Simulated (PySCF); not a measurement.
# C5H9B2N: a tour of settings

Which settings matter for C5H9B2N (`BCBn1cccc1`)?

The runs use PySCF 2.14.0, with density-fitted response routines of our own; the level of theory stands in each step. All values are computed, except where a source is named. Atoms count from 0, in the outputs and in this text.

## 1. The starting structure

17 atoms, charge 0, multiplicity 1; geometry from: GFN2-xTB.

Bonds of the start (Å): B0–C1 1.56, C1–B2 1.58, B2–N3 1.42, N3–C4 1.38, C4–C5 1.36, C5–C6 1.42, C6–C7 1.36, C7–N3 1.38, B0–H8 1.17, B0–H9 1.17, C1–H10 1.09, C1–H11 1.09, B2–H12 1.17, C4–H13 1.07, C5–H14 1.07, C6–H15 1.07, C7–H16 1.07.

## 2. Indirect couplings: X3LYP/6-31G

Job settings and geometry (Å):

```
{"job": {"kind": "j", "xc": "X3LYP", "basis": "6-31G", "grid": 4}, "charge": 0, "multiplicity": 1}
B      2.574111     0.724489     0.472090
C      2.022801    -0.682258     0.065218
B      0.792066    -0.414187    -0.896426
N     -0.509910    -0.173668    -0.389111
C     -0.910318    -0.087180     0.929459
C     -2.240020     0.174208     0.987434
C     -2.708427     0.253766    -0.354363
C     -1.638100     0.040537    -1.158875
H      3.353846     1.270595    -0.208258
H      2.190206     1.255313     1.442429
H      2.769939    -1.258575    -0.478202
H      1.702029    -1.254695     0.934241
H      0.924434    -0.393883    -2.061064
H     -0.204394    -0.207815     1.726094
H     -2.833198     0.298588     1.872271
H     -3.716937     0.446610    -0.663803
H     -1.575128     0.020183    -2.229043
```

Method: X3LYP/6-31G indirect spin-spin coupling, non-relativistic, gas phase.

The run is started by

```console
$ OMP_NUM_THREADS=1 python probes_run.py task.json out
```

This one command runs all jobs of the session in turn.

The log of the run:

```text
coarse grid: 14248 points
cycle   1  E = -300.1724689032  dE =  1.222e+00  |g| = 4.565e-01  |ddm| = 3.982e+00
cycle   2  E = -300.1520359264  dE =  2.043e-02  |g| = 5.315e-01  |ddm| = 1.053e+00
cycle   3  E = -300.2284672325  dE = -7.643e-02  |g| = 1.130e-01  |ddm| = 6.702e-01
cycle   4  E = -300.2317343722  dE = -3.267e-03  |g| = 3.685e-02  |ddm| = 1.646e-01
cycle   5  E = -300.2320784913  dE = -3.441e-04  |g| = 7.545e-03  |ddm| = 4.381e-02
cycle   6  E = -300.2320927007  dE = -1.421e-05  |g| = 2.160e-03  |ddm| = 8.280e-03
cycle   7  E = -300.2320936480  dE = -9.473e-07  |g| = 7.328e-04  |ddm| = 2.251e-03
final grid: 368496 points
cycle   8  E = -300.1743168519  dE = -1.447e-05  |g| = 6.661e-03  |ddm| = 2.500e-02
cycle   9  E = -300.1743127141  dE =  4.138e-06  |g| = 7.900e-03  |ddm| = 1.504e-02
cycle  10  E = -300.1743287384  dE = -1.602e-05  |g| = 1.050e-03  |ddm| = 8.090e-03
cycle  11  E = -300.1743289961  dE = -2.576e-07  |g| = 1.875e-04  |ddm| = 1.168e-03
cycle  12  E = -300.1743290048  dE = -8.723e-09  |g| = 6.781e-05  |ddm| = 2.638e-04
cycle  13  E = -300.1743290059  dE = -1.150e-09  |g| = 2.049e-05  |ddm| = 8.699e-05
cycle  14  E = -300.1743290060  dE = -1.098e-10  |g| = 5.024e-06  |ddm| = 2.346e-05
converged SCF energy = -300.1743290060

Indirect spin-spin couplings (Hz)
  i      j    bonds     total        FC       PSO       DSO        SD
  0 B    1 C    1     44.553    47.080    -2.680     0.154    -0.001
  0 B    2 B    2     -1.933    -2.596     0.384     0.050     0.230
  0 B    3 N    3     -0.449    -0.372    -0.020    -0.010    -0.046
  0 B    6 C    5      0.348     0.364     0.020    -0.052     0.015
  0 B    7 C    4     -0.359    -0.307     0.004    -0.046    -0.010
  0 B    8 H    1    143.414   144.347    -1.833     0.498     0.402
  0 B    9 H    1    145.931   146.875    -1.863     0.529     0.390
  0 B   10 H    2     -7.056    -6.223    -0.529    -0.360     0.056
  0 B   11 H    2     -7.715    -6.853    -0.587    -0.325     0.050
  0 B   12 H    3     -0.035    -0.025     0.137    -0.148     0.001
  0 B   13 H    5      0.167     0.149    -0.202     0.247    -0.028
  0 B   14 H    6     -0.174    -0.051     0.059    -0.179    -0.004
  0 B   15 H    6     -0.322    -0.180     0.098    -0.241     0.001
  1 C    2 B    1     50.347    51.821    -1.791     0.237     0.080
  1 C    3 N    2     -0.506    -0.711     0.228    -0.016    -0.007
  1 C    4 C    3      2.251     2.294    -0.077     0.033         -
  1 C    6 C    4      0.168     0.213     0.014    -0.058         -
  1 C    7 C    3      2.442     2.421     0.077    -0.056         -
  1 C    8 H    2      2.737     3.388    -0.482    -0.169         -
  1 C    9 H    2      1.895     2.542    -0.494    -0.153         -
  1 C   10 H    1    144.314   141.962     1.558     0.795         -
  1 C   11 H    1    141.938   139.510     1.574     0.855         -
  1 C   12 H    2      5.941     6.271    -0.221    -0.109         -
  1 C   13 H    4      0.435     0.278    -0.127     0.283         -
  1 C   15 H    5      0.310     0.471     0.088    -0.249         -
  1 C   16 H    4     -0.229    -0.140     0.102    -0.191         -
  2 B    3 N    1    -30.609   -32.402     2.070    -0.133    -0.143
  2 B    4 C    2      1.199     1.185     0.073    -0.050    -0.008
  2 B    5 C    3      3.922     3.514     0.279    -0.127     0.255
  2 B    6 C    3      3.591     3.352     0.179    -0.125     0.185
  2 B    7 C    2      2.392     2.477    -0.052    -0.041     0.009
  2 B    8 H    3     -0.715    -0.796     0.098    -0.020     0.004
  2 B    9 H    3     -0.405    -0.438     0.114    -0.077    -0.004
  2 B   10 H    2     -9.038    -8.603    -0.410    -0.090     0.065
  2 B   11 H    2     -7.427    -7.103    -0.305    -0.093     0.075
  2 B   12 H    1    158.363   158.152    -1.166     1.042     0.336
  2 B   13 H    3      1.792     2.010    -0.171    -0.036    -0.010
  2 B   14 H    4     -0.428    -0.117     0.187    -0.503     0.004
  2 B   15 H    4     -0.201     0.123     0.166    -0.490     0.001
  2 B   16 H    3      2.368     2.482    -0.133     0.021    -0.003
  3 N    4 C    1    -16.091   -18.191     2.397    -0.131    -0.166
  3 N    5 C    2     -2.469    -2.540     0.183    -0.005    -0.107
  3 N    6 C    2     -2.441    -2.505     0.194    -0.004    -0.126
  3 N    7 C    1    -15.924   -18.002     2.356    -0.128    -0.149
  3 N   10 H    3     -2.779    -2.898     0.022     0.097     0.001
  3 N   11 H    3     -1.809    -1.908     0.147    -0.070     0.022
  3 N   12 H    2     -2.253    -2.703     0.459    -0.018     0.008
  3 N   13 H    2     -4.042    -4.527     0.399     0.076     0.011
  3 N   14 H    3     -3.827    -4.048     0.009     0.216    -0.004
  3 N   15 H    3     -3.789    -4.009     0.009     0.217    -0.005
  3 N   16 H    2     -4.267    -4.758     0.393     0.087     0.012
  4 C    5 C    1     89.029    95.704    -6.932     0.256         -
  4 C    6 C    2     -1.975    -1.930    -0.049     0.005         -
  4 C    7 C    2      6.483     6.667    -0.186     0.003         -
  4 C    9 H    5      0.436     0.325    -0.104     0.215         -
  4 C   11 H    4      0.295     0.132    -0.168     0.331         -
  4 C   12 H    3      4.549     4.859     0.080    -0.391         -
  4 C   13 H    1    183.689   182.153     0.368     1.169         -
  4 C   14 H    2      2.526     3.984    -1.048    -0.410         -
  4 C   15 H    3      6.438     6.935     0.076    -0.573         -
  4 C   16 H    3      3.300     3.864     0.048    -0.611         -
  5 C    6 C    1     68.964    72.549    -3.831     0.246         -
  5 C    7 C    2     -1.923    -1.881    -0.046     0.003         -
  5 C   12 H    4     -0.245    -0.035     0.126    -0.336         -
  5 C   13 H    2      0.602     2.003    -0.952    -0.449         -
  5 C   14 H    1    168.817   167.353     0.478     0.986         -
  5 C   15 H    2      0.033     0.955    -0.542    -0.381         -
  5 C   16 H    3      7.659     8.197     0.053    -0.591         -
  6 C    7 C    1     88.386    95.090    -6.955     0.251         -
  6 C    9 H    6     -0.156    -0.067     0.036    -0.125         -
  6 C   11 H    5      0.366     0.506     0.060    -0.200         -
  6 C   12 H    4     -0.361    -0.223     0.136    -0.273         -
  6 C   13 H    3      7.585     8.114     0.048    -0.577         -
  6 C   14 H    2     -0.051     0.869    -0.541    -0.379         -
  6 C   15 H    1    168.992   167.504     0.505     0.983         -
  6 C   16 H    2      0.796     2.202    -0.926    -0.480         -
  7 C   10 H    4     -0.341    -0.183     0.078    -0.236         -
  7 C   11 H    4     -0.839    -0.682     0.075    -0.232         -
  7 C   12 H    3      5.015     5.018    -0.119     0.116         -
  7 C   13 H    3      3.541     4.092     0.052    -0.603         -
  7 C   14 H    3      6.446     6.949     0.076    -0.579         -
  7 C   15 H    2      2.438     3.909    -1.049    -0.423         -
  7 C   16 H    1    184.753   183.301     0.346     1.107         -
  8 H    9 H    2      0.780     2.375     0.351    -1.946         -
  8 H   10 H    3      6.209     6.499    -0.031    -0.258         -
  8 H   11 H    3      8.143     9.596     0.548    -2.001         -
  8 H   12 H    4      0.239     0.274     0.028    -0.063         -
  8 H   13 H    6     -0.245     0.057     0.143    -0.446         -
  8 H   14 H    7     -0.412     0.002     0.246    -0.660         -
  8 H   15 H    7     -0.404     0.009     0.246    -0.659         -
  8 H   16 H    6     -0.233    -0.005     0.152    -0.380         -
  9 H   10 H    3      6.271     7.719     0.551    -1.999         -
  9 H   11 H    3      8.256     8.451    -0.113    -0.082         -
  9 H   12 H    4     -0.742    -0.159     0.392    -0.975         -
  9 H   13 H    6      1.233     0.311    -0.668     1.590         -
  9 H   14 H    7     -0.208    -0.044     0.079    -0.243         -
  9 H   15 H    7     -0.384     0.037     0.239    -0.660         -
  9 H   16 H    6     -0.458    -0.033     0.261    -0.686         -
 10 H   11 H    2     -7.549    -6.346     1.079    -2.282         -
 10 H   12 H    3      6.308     6.320    -0.088     0.076         -
 10 H   13 H    5     -0.272     0.205     0.374    -0.851         -
 10 H   14 H    6     -0.656    -0.057     0.380    -0.979         -
 10 H   15 H    6     -0.496     0.092     0.360    -0.948         -
 10 H   16 H    5     -0.369    -0.007     0.277    -0.640         -
 11 H   12 H    3      3.941     5.125     0.621    -1.805         -
 11 H   13 H    5      1.253    -0.312    -1.093     2.658         -
 11 H   14 H    6     -0.305    -0.002     0.174    -0.476         -
 11 H   15 H    6     -0.708    -0.115     0.341    -0.934         -
 11 H   16 H    5     -0.506     0.106     0.397    -1.009         -
 12 H   13 H    4     -1.318    -0.389     0.476    -1.406         -
 12 H   15 H    5     -0.573     0.082     0.367    -1.022         -
 12 H   16 H    4      0.829     0.080    -0.586     1.335         -
 13 H   14 H    3      4.161     4.988     0.151    -0.977         -
 13 H   15 H    4     -0.769     0.705     0.691    -2.165         -
 13 H   16 H    4      0.801     2.328     0.744    -2.270         -
 14 H   15 H    3      3.686     4.360     0.270    -0.945         -
 14 H   16 H    4     -0.748     0.748     0.711    -2.207         -
 15 H   16 H    3      4.029     4.901     0.202    -1.075         -
```

Run time: 25 s. Hardware: 1 thread of Arm Neoverse V2, shared host; peak memory 0.55 GiB.

The basis is not made for couplings: without tight functions at the nuclei these values are rough.

A choice of the couplings up to four bonds, sorted by the number of bonds, with means over like pairs; isotopes 11B, 13C, 1H, 15N:

```tsv
pair	bonds	J (Hz)	Fermi contact (Hz)	dihedral (°)
C4–H13	1	184.2	182.7	–
C5–H14	1	168.9	167.4	–
B2–H12	1	158.4	158.2	–
B0–H8	1	144.7	145.6	–
C1–H10	1	143.1	140.7	–
C4–C5	1	88.7	95.4	–
C5–C6	1	69.0	72.5	–
C1–B2	1	50.3	51.8	–
B0–C1	1	44.6	47.1	–
B2–H10	2	-8.2	-7.9	–
H10–H11	2	-7.5	-6.3	–
B0–H10	2	-7.4	-6.5	–
C4–C7	2	6.5	6.7	–
C1–H12	2	5.9	6.3	–
N3–H13	2	-4.2	-4.6	–
C4–H14	2	2.5	3.9	–
N3–C5	2	-2.5	-2.5	–
C1–H8	2	2.3	3.0	–
C5–H16	3	7.6	8.2	-180
H8–H10	3	7.2	8.1	–
C4–H15	3	6.4	6.9	180
H10–H12	3	5.1	5.7	–
C4–H12	3	4.8	4.9	–
H13–H14	3	4.1	4.9	-1
N3–H14	3	-3.8	-4.0	-180
B2–C5	3	3.8	3.4	179
H14–H15	3	3.7	4.4	0
```

The spin-dipole term was solved for some atoms only; pairs without it lack that part.

Quadrupole couplings from the field gradients of the same density:

```tsv
atom	isotope	eQq/h (MHz)	η
B0	11B	5.153	0.07
B2	11B	3.756	0.32
N3	14N	1.611	0.46
```

## 3. NMR shieldings: PBE0/def2-SVP

The job, as its differences from that of step 2:

```diff
@@ -1,2 +1,2 @@
-{"job": {"kind": "j", "xc": "X3LYP", "basis": "6-31G", "grid": 4}, "charge": 0, "multiplicity": 1}
+{"job": {"kind": "nmr", "xc": "PBE0", "basis": "def2-SVP", "pop": false, "scf": {"level_shift": 2.0, "max_cycle": 97}, "grid": 0}, "charge": 0, "multiplicity": 1}
 B      2.574111     0.724489     0.472090
```

With the program's defaults for keys left out, this is: GIAO PBE0/def2-SVP NMR shielding, non-relativistic, gas phase.

The log of the run:

```text
final grid: 14248 points
cycle   1  E = -299.4775361856  dE =  1.382e+00  |g| = 8.938e-01  |ddm| = 4.079e+00
cycle   2  E = -299.6569685644  dE = -1.794e-01  |g| = 4.788e-01  |ddm| = 5.286e-01
cycle   3  E = -299.7136412502  dE = -5.667e-02  |g| = 3.200e-01  |ddm| = 2.738e-01
cycle   4  E = -299.7410030710  dE = -2.736e-02  |g| = 2.146e-01  |ddm| = 1.861e-01
cycle   5  E = -299.7541096971  dE = -1.311e-02  |g| = 1.508e-01  |ddm| = 1.437e-01
cycle   6  E = -299.7607103625  dE = -6.601e-03  |g| = 1.103e-01  |ddm| = 1.168e-01
cycle   7  E = -299.7643246575  dE = -3.614e-03  |g| = 8.230e-02  |ddm| = 9.572e-02
cycle   8  E = -299.7664111639  dE = -2.087e-03  |g| = 6.208e-02  |ddm| = 7.835e-02
cycle   9  E = -299.7676207114  dE = -1.210e-03  |g| = 4.812e-02  |ddm| = 6.319e-02
cycle  10  E = -299.7683453026  dE = -7.246e-04  |g| = 3.821e-02  |ddm| = 5.030e-02
cycle  11  E = -299.7688047263  dE = -4.594e-04  |g| = 3.065e-02  |ddm| = 3.994e-02
cycle  12  E = -299.7691044351  dE = -2.997e-04  |g| = 2.478e-02  |ddm| = 3.196e-02
cycle  13  E = -299.7692993983  dE = -1.950e-04  |g| = 2.054e-02  |ddm| = 2.531e-02
cycle  14  E = -299.7694325561  dE = -1.332e-04  |g| = 1.699e-02  |ddm| = 2.014e-02
cycle  15  E = -299.7695210675  dE = -8.851e-05  |g| = 1.454e-02  |ddm| = 1.588e-02
cycle  16  E = -299.7695859634  dE = -6.490e-05  |g| = 1.234e-02  |ddm| = 1.291e-02
cycle  17  E = -299.7696321183  dE = -4.615e-05  |g| = 1.059e-02  |ddm| = 1.032e-02
cycle  18  E = -299.7696647633  dE = -3.264e-05  |g| = 9.353e-03  |ddm| = 8.335e-03
cycle  19  E = -299.7696896707  dE = -2.491e-05  |g| = 8.159e-03  |ddm| = 6.766e-03
cycle  20  E = -299.7697081054  dE = -1.843e-05  |g| = 7.213e-03  |ddm| = 5.470e-03
cycle  21  E = -299.7697221789  dE = -1.407e-05  |g| = 6.416e-03  |ddm| = 4.470e-03
cycle  22  E = -299.7697329704  dE = -1.079e-05  |g| = 5.707e-03  |ddm| = 3.695e-03
cycle  23  E = -299.7697414045  dE = -8.434e-06  |g| = 5.083e-03  |ddm| = 3.063e-03
cycle  24  E = -299.7697478545  dE = -6.450e-06  |g| = 4.583e-03  |ddm| = 2.549e-03
cycle  25  E = -299.7697528941  dE = -5.040e-06  |g| = 4.135e-03  |ddm| = 2.114e-03
cycle  26  E = -299.7697569205  dE = -4.026e-06  |g| = 3.714e-03  |ddm| = 1.792e-03
cycle  27  E = -299.7697601190  dE = -3.199e-06  |g| = 3.343e-03  |ddm| = 1.534e-03
cycle  28  E = -299.7697626499  dE = -2.531e-06  |g| = 3.007e-03  |ddm| = 1.306e-03
cycle  29  E = -299.7697646629  dE = -2.013e-06  |g| = 2.704e-03  |ddm| = 1.123e-03
cycle  30  E = -299.7697662792  dE = -1.616e-06  |g| = 2.435e-03  |ddm| = 9.675e-04
cycle  31  E = -299.7697675915  dE = -1.312e-06  |g| = 2.167e-03  |ddm| = 8.602e-04
cycle  32  E = -299.7697686119  dE = -1.020e-06  |g| = 1.952e-03  |ddm| = 7.351e-04
cycle  33  E = -299.7697694348  dE = -8.229e-07  |g| = 1.756e-03  |ddm| = 6.441e-04
cycle  34  E = -299.7697701020  dE = -6.672e-07  |g| = 1.579e-03  |ddm| = 5.738e-04
cycle  35  E = -299.7697706322  dE = -5.302e-07  |g| = 1.429e-03  |ddm| = 5.025e-04
cycle  36  E = -299.7697710699  dE = -4.377e-07  |g| = 1.286e-03  |ddm| = 4.552e-04
cycle  37  E = -299.7697714201  dE = -3.501e-07  |g| = 1.164e-03  |ddm| = 4.033e-04
cycle  38  E = -299.7697717040  dE = -2.840e-07  |g| = 1.049e-03  |ddm| = 3.590e-04
cycle  39  E = -299.7697719330  dE = -2.290e-07  |g| = 9.491e-04  |ddm| = 3.190e-04
cycle  40  E = -299.7697721191  dE = -1.860e-07  |g| = 8.558e-04  |ddm| = 2.843e-04
cycle  41  E = -299.7697722712  dE = -1.521e-07  |g| = 7.694e-04  |ddm| = 2.546e-04
cycle  42  E = -299.7697723931  dE = -1.220e-07  |g| = 6.926e-04  |ddm| = 2.279e-04
cycle  43  E = -299.7697724915  dE = -9.839e-08  |g| = 6.233e-04  |ddm| = 2.026e-04
cycle  44  E = -299.7697725712  dE = -7.970e-08  |g| = 5.609e-04  |ddm| = 1.812e-04
cycle  45  E = -299.7697726360  dE = -6.474e-08  |g| = 5.039e-04  |ddm| = 1.624e-04
cycle  46  E = -299.7697726885  dE = -5.249e-08  |g| = 4.532e-04  |ddm| = 1.459e-04
cycle  47  E = -299.7697727309  dE = -4.240e-08  |g| = 4.077e-04  |ddm| = 1.310e-04
cycle  48  E = -299.7697727652  dE = -3.433e-08  |g| = 3.674e-04  |ddm| = 1.180e-04
cycle  49  E = -299.7697727931  dE = -2.788e-08  |g| = 3.313e-04  |ddm| = 1.063e-04
cycle  50  E = -299.7697728157  dE = -2.266e-08  |g| = 2.990e-04  |ddm| = 9.611e-05
cycle  51  E = -299.7697728342  dE = -1.844e-08  |g| = 2.699e-04  |ddm| = 8.664e-05
cycle  52  E = -299.7697728492  dE = -1.504e-08  |g| = 2.435e-04  |ddm| = 7.836e-05
cycle  53  E = -299.7697728614  dE = -1.221e-08  |g| = 2.197e-04  |ddm| = 7.043e-05
cycle  54  E = -299.7697728713  dE = -9.933e-09  |g| = 1.980e-04  |ddm| = 6.337e-05
cycle  55  E = -299.7697728794  dE = -8.075e-09  |g| = 1.782e-04  |ddm| = 5.704e-05
cycle  56  E = -299.7697728860  dE = -6.563e-09  |g| = 1.603e-04  |ddm| = 5.132e-05
cycle  57  E = -299.7697728913  dE = -5.312e-09  |g| = 1.444e-04  |ddm| = 4.611e-05
cycle  58  E = -299.7697728956  dE = -4.313e-09  |g| = 1.300e-04  |ddm| = 4.152e-05
cycle  59  E = -299.7697728991  dE = -3.505e-09  |g| = 1.170e-04  |ddm| = 3.741e-05
cycle  60  E = -299.7697729020  dE = -2.846e-09  |g| = 1.054e-04  |ddm| = 3.375e-05
cycle  61  E = -299.7697729043  dE = -2.311e-09  |g| = 9.498e-05  |ddm| = 3.043e-05
cycle  62  E = -299.7697729062  dE = -1.882e-09  |g| = 8.559e-05  |ddm| = 2.747e-05
cycle  63  E = -299.7697729077  dE = -1.534e-09  |g| = 7.711e-05  |ddm| = 2.482e-05
cycle  64  E = -299.7697729089  dE = -1.244e-09  |g| = 6.952e-05  |ddm| = 2.239e-05
cycle  65  E = -299.7697729099  dE = -1.009e-09  |g| = 6.269e-05  |ddm| = 2.020e-05
cycle  66  E = -299.7697729108  dE = -8.243e-10  |g| = 5.653e-05  |ddm| = 1.821e-05
cycle  67  E = -299.7697729114  dE = -6.687e-10  |g| = 5.097e-05  |ddm| = 1.642e-05
cycle  68  E = -299.7697729120  dE = -5.426e-10  |g| = 4.592e-05  |ddm| = 1.481e-05
cycle  69  E = -299.7697729124  dE = -4.441e-10  |g| = 4.136e-05  |ddm| = 1.334e-05
cycle  70  E = -299.7697729128  dE = -3.579e-10  |g| = 3.725e-05  |ddm| = 1.202e-05
cycle  71  E = -299.7697729131  dE = -2.919e-10  |g| = 3.357e-05  |ddm| = 1.082e-05
cycle  72  E = -299.7697729133  dE = -2.385e-10  |g| = 3.023e-05  |ddm| = 9.755e-06
level shift removed, Fock matrix diagonalised once more
converged SCF energy = -299.7697729133

GIAO shielding tensors (ppm)
atom      isotropic    diamagn.    paramagn.     s11        s22        s33       span
  0 B       30.428     196.749    -166.321    -41.685     -8.521    141.490    183.175
  1 C      155.143     246.448     -91.305     87.194    169.232    209.002    121.808
  2 B       63.308     202.757    -139.449     14.046     62.023    113.856     99.810
  3 N       58.817     316.929    -258.112    -52.643     17.388    211.706    264.349
  4 C       74.518     254.900    -180.382     -8.982     83.055    149.482    158.464
  5 C       80.493     254.286    -173.793     -2.182     71.996    171.665    173.847
  6 C       81.448     253.661    -172.212     -0.254     73.107    171.492    171.746
  7 C       68.436     251.829    -183.394    -11.975     80.832    136.449    148.424
  8 H       23.672      30.128      -6.456     16.627     26.476     27.915     11.288
  9 H       23.578      31.648      -8.070     15.677     25.921     29.137     13.460
 10 H       28.471      28.615      -0.144     25.766     27.502     32.145      6.379
 11 H       28.617      32.388      -3.772     24.778     28.833     32.239      7.460
 12 H       25.753      33.046      -7.293     23.716     24.712     28.831      5.116
 13 H       24.424      35.071     -10.647     20.801     24.393     28.078      7.277
 14 H       25.214      31.761      -6.548     23.117     25.497     27.027      3.910
 15 H       25.349      30.529      -5.180     23.318     25.901     26.828      3.511
 16 H       25.068      31.511      -6.443     21.932     26.032     27.240      5.308
```

Run time: 25 s. Hardware: 1 thread of Arm Neoverse V2, shared host; peak memory 0.78 GiB.

It converged, yet the result is unsound: grid level 0 is too coarse.

[end of part 1 of 2]
